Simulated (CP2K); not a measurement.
# PM6 run of C2H5In (InH2(vinyl))

Aim: the vertical electron affinity of C2H5In (InH2(vinyl)) at PM6, from 2 runs. 

The calculation is run with CP2K 2026.2.

2 further runs of the same task are left out: 2 set aside as unsound or not needed.

### Step 1. The system as given

C2H5In: 8 atoms, total charge 0, spin state singlet. SMILES: `[H][In]([H])[CH]=C`. The shape comes from GFN2-xTB, which is rough for such elements, and wasn't checked as a minimum.

Bond lengths: In1–C4 2.212 Å, C4–C5 1.326 Å, In1–H2 1.742 Å, In1–H3 1.742 Å, C4–H6 1.088 Å, C5–H7 1.082 Å, C5–H8 1.085 Å. Angles: In1–C4–C5 122.8°, In1–C4–H6 118.9°, C5–C4–H6 118.3°, H2–In1–C4 123.9°, H3–In1–C4 124.3°, C4–C5–H7 122.5°, C4–C5–H8 122.1°, H2–In1–H3 111.8°, H7–C5–H8 115.4°.

### Step 2. Energy and forces at PM6

The input, qs.inp:

```
&GLOBAL
   PROJECT_NAME qs
   RUN_TYPE ENERGY_FORCE
   PRINT_LEVEL MEDIUM
&END GLOBAL

&FORCE_EVAL
   METHOD QS
   &DFT
      CHARGE 0
      MULTIPLICITY 1
      # Quickstep
      &QS
         METHOD PM6
         EPS_DEFAULT 1.0E-10
         &SE
            &COULOMB
               CUTOFF [angstrom] 50
               RC_RANGE [angstrom] 0
            &END COULOMB
            &EXCHANGE
               CUTOFF [angstrom] 50
               RC_RANGE [angstrom] 0
            &END EXCHANGE
         &END SE
      &END QS
      &POISSON
         PERIODIC NONE
         POISSON_SOLVER ANALYTIC
      &END POISSON
      &SCF
         SCF_GUESS ATOMIC
         EPS_SCF 1.0E-06
         MAX_SCF 80
         ADDED_MOS 8
         &DIAGONALIZATION
            ALGORITHM STANDARD
         &END DIAGONALIZATION
         &MIXING
            METHOD DIRECT_P_MIXING
            ALPHA 0.4
         &END MIXING
      &END SCF
      &PRINT
         &MOMENTS
            PERIODIC F
            REFERENCE COM
            MAX_MOMENT 1
         &END MOMENTS
         &MO ON
            ENERGIES T
            OCCUPATION_NUMBERS T
            NDIGITS 6
            &EACH
               QS_SCF 0
            &END EACH
            ADD_LAST NUMERIC
         &END MO
         &HIRSHFELD OFF
         &END HIRSHFELD
      &END PRINT
   &END DFT
   # structure
   &SUBSYS
      &CELL
         ABC [angstrom] 13.8 15 13
         PERIODIC NONE
      &END CELL
      &COORD
         In     0.806030     1.332060    -0.399270
         H      2.544280     1.448140    -0.374720
         H      0.052150     2.902070    -0.436730
         C     -0.301540    -0.582910    -0.421210
         C     -0.741060    -1.170730     0.682720
         H     -0.493320    -1.067730    -1.376110
         H     -0.586240    -0.749050     1.667050
         H     -1.280300    -2.111860     0.658270
      &END COORD
      &TOPOLOGY
         &CENTER_COORDINATES
         &END CENTER_COORDINATES
      &END TOPOLOGY
   &END SUBSYS
   &PRINT
      &FORCES ON
      &END FORCES
   &END PRINT
&END FORCE_EVAL
```

On the command line:

```bash
$ OMP_NUM_THREADS=1 cp2k.psmp qs.inp > qs.out
```

The log of the run:

```text
CP2K| version string:                                       CP2K version 2026.2
[...]
 GLOBAL| Method name                                                        CP2K
[...]
 GLOBAL| Run type                                                   ENERGY_FORCE
[...]
                             - Atoms:                                          8
[...]
                             - Spherical basis functions:                     17
[...]
 Number of electrons:                                                         16
[...]
     1 P_Mix/Diag. 0.40E+00    0.0     0.74526145        -8.9840048613 -8.98E+00
[...]
    17 DIIS/Diag.  0.18E-06    0.0     0.00000026       -13.3618692744 -1.78E-12
  *** SCF run converged in    17 steps ***
  Core-core repulsion energy [eV]:                            649.47808197846302
  Core Hamiltonian energy [eV]:                              -566.47547651439675
  Two-electron integral energy [eV]:                         -893.19511866303765
  Electronic energy [eV]:                                   -1013.07303584591557
  Total energy [eV]:                                         -363.59495386745249
  Atomic reference energy [eV]:                               367.87728711965133
  Heat of formation [kcal/mol]:                                98.75295861864065
[...]
 SE_DIPOLE| Moment [Debye]         -0.49590787      -0.82690295       0.13482485
 SE_DIPOLE| Derivative [a.u.]       0.00000000       0.00000000       0.00000000
 ENERGY| Total FORCE_EVAL ( QS ) energy [hartree]            -13.361869274423260
 FORCES| Atomic forces [hartree/bohr]
 FORCES|   Atom     x               y               z               |f|
 FORCES|      1 -4.05926650E-02 -7.06088432E-02 -2.07368363E-03   8.14719176E-02
 FORCES|      2  5.40862006E-02 -2.23933962E-03  9.77642477E-04   5.41413660E-02
 FORCES|      3 -2.87290024E-02  4.60942806E-02 -1.09233307E-03   5.43252379E-02
 FORCES|      4  6.16523797E-03  1.06531793E-02  2.61152851E-04   1.23113195E-02
 FORCES|      5  4.44169427E-03  7.18674719E-03 -8.28815687E-04   8.48910588E-03
 FORCES|      6  6.10868653E-03  1.06263242E-02 -6.04468152E-04   1.22719273E-02
 FORCES|      7 -2.08782352E-03 -3.40337953E-03  2.10006062E-04   3.99826235E-03
 FORCES|      8  6.07671590E-04  1.69103113E-03  3.15049915E-03   3.62691273E-03
 FORCES| Sum     6.59194921E-17  4.99600361E-16  5.20417043E-17
 FORCES| Total atomic force                                       5.06610540E-16
[...]
```

Run time: 0.4 s. Hardware: 1 thread of Arm Neoverse N1, shared host; peak memory 0.14 GiB.

### Step 3. The doublet anion at the same level

The input, gas.inp:

```
&global
   project_name gas
   run_type ENERGY_FORCE
   print_level MEDIUM
&end
&force_eval
   method QS
   &dft
      charge -1
      multiplicity 2
      lsd T
      # Quickstep
      &qs
         method PM6
         eps_default 1.0E-10
         &se
            &coulomb
               cutoff [angstrom] 50
               rc_range [angstrom] 0
            &end
            &exchange
               cutoff [angstrom] 50
               rc_range [angstrom] 0
            &end
         &end
      &end
      &poisson
         periodic NONE
         poisson_solver ANALYTIC
      &end
      &scf
         scf_guess ATOMIC
         eps_scf 1.0E-06
         max_scf 50
         &ot
            minimizer DIIS
            preconditioner FULL_ALL
         &end
         &outer_scf
            eps_scf 1.0E-06
            max_scf 10
         &end
      &end
      # extra output
      &print
         &moments
            periodic F
            reference COM
            max_moment 1
         &end
         &mo_cubes
            nlumo 5
            nhomo -1
            write_cube F
         &end
         &hirshfeld OFF
         &end
      &end
   &end
   # atoms, cell and kinds
   &subsys
      &cell
         abc 13.8 15 13
         periodic NONE
      &end
      &coord
         In     0.806030     1.332060    -0.399270
         H      2.544280     1.448140    -0.374720
         H      0.052150     2.902070    -0.436730
         C     -0.301540    -0.582910    -0.421210
         C     -0.741060    -1.170730     0.682720
         H     -0.493320    -1.067730    -1.376110
         H     -0.586240    -0.749050     1.667050
         H     -1.280300    -2.111860     0.658270
      &end
      &topology
         &center_coordinates
         &end
      &end
   &end
   &print
      &forces ON
      &end
   &end
&end
```

On the command line:

```bash
$ OMP_NUM_THREADS=1 cp2k.psmp -i gas.inp > gas.out 2>&1
```

The log of the run:

```text
CP2K| version string:                                       CP2K version 2026.2
[...]
 GLOBAL| Method name                                                        CP2K
[...]
 GLOBAL| Run type                                                   ENERGY_FORCE
[...]
                             - Atoms:                                          8
[...]
                             - Spherical basis functions:                     17
[...]
 Number of electrons:                                                          9
[...]
     1 OT DIIS     0.15E+00    0.0     0.15979265        -9.6733114183 -9.67E+00
[...]
    11 OT DIIS     0.15E+00    0.0     0.00000084       -13.3260986706 -1.24E-09
  *** SCF run converged in    11 steps ***
  Core-core repulsion energy [eV]:                            649.47808197846302
  Core Hamiltonian energy [eV]:                              -591.30613440714467
  Two-electron integral energy [eV]:                         -841.58706761257849
  Electronic energy [eV]:                                   -1012.09966821343403
  Total energy [eV]:                                         -362.62158623497101
  Atomic reference energy [eV]:                               367.87728711965133
  Heat of formation [kcal/mol]:                               121.19935124392687
[...]
 SE_DIPOLE| Moment [Debye]         -4.22659759      -7.00039402       1.85436174
 SE_DIPOLE| Derivative [a.u.]       0.00000000       0.00000000       0.00000000
 *** WARNING in qs_scf_post_se.F:140 :: Printing of MO cube files not ***
 *** implemented for Semi-Empirical method.                           ***
 ENERGY| Total FORCE_EVAL ( QS ) energy [hartree]            -13.326098670636807
 FORCES| Atomic forces [hartree/bohr]
 FORCES|   Atom     x               y               z               |f|
 FORCES|      1 -4.61238095E-02 -8.00680098E-02 -1.89904107E-03   9.24223910E-02
 FORCES|      2  5.59753647E-02  1.55323446E-03  9.41400422E-04   5.60048233E-02
 FORCES|      3 -2.63470437E-02  4.95546265E-02 -9.85906622E-04   5.61319849E-02
 FORCES|      4  2.56044284E-02  3.41512743E-02 -6.56970292E-02   7.83453632E-02
 FORCES|      5 -2.06204819E-02 -2.51563384E-02  6.82886604E-02   7.56398491E-02
 FORCES|      6  9.40772799E-03  1.68813900E-02  4.50993897E-03   1.98450554E-02
 FORCES|      7 -2.78363706E-03 -5.72595930E-03 -6.74339743E-03   9.27408508E-03
 FORCES|      8  4.88745105E-03  8.80978233E-03  1.58537452E-03   1.01986693E-02
 FORCES| Sum     1.73472348E-17  5.41233725E-16 -4.02455846E-16
 FORCES| Total atomic force                                       6.74689247E-16
[...]
```

Wall time 1.6 s (1 thread of Arm Neoverse N1, shared host); peak memory 0.14 GiB.

### Step 4. Results

Level: PM6.

| quantity | value |
| --- | --- |
| singlet C2H5In: total energy | -13.36187 Eh |
| singlet C2H5In: dipole moment | 0.97 D |
| singlet C2H5In: HOMO energy | -10.11 eV |
| singlet C2H5In: LUMO energy | 1.56 eV |
| singlet C2H5In: HOMO–LUMO gap | 11.67 eV |
| singlet C2H5In: heat of formation at this unrelaxed shape | 98.8 kcal/mol |
| singlet C2H5In: largest force on an atom | 4.189 eV/Å |
| doublet anion: total energy | -13.32610 Eh |
| doublet anion: heat of formation at this unrelaxed shape | 121.2 kcal/mol |
| doublet anion: largest force on an atom | 4.753 eV/Å |
| vertical electron affinity (to the doublet anion) | -0.973 eV |

**Reading.** The anion lies 0.97 eV (22.4 kcal/mol) above the neutral: the electron isn't bound at this level. The largest force (singlet C2H5In) is 4.19 eV/Å: the shape isn't a stationary point for this species at this level.
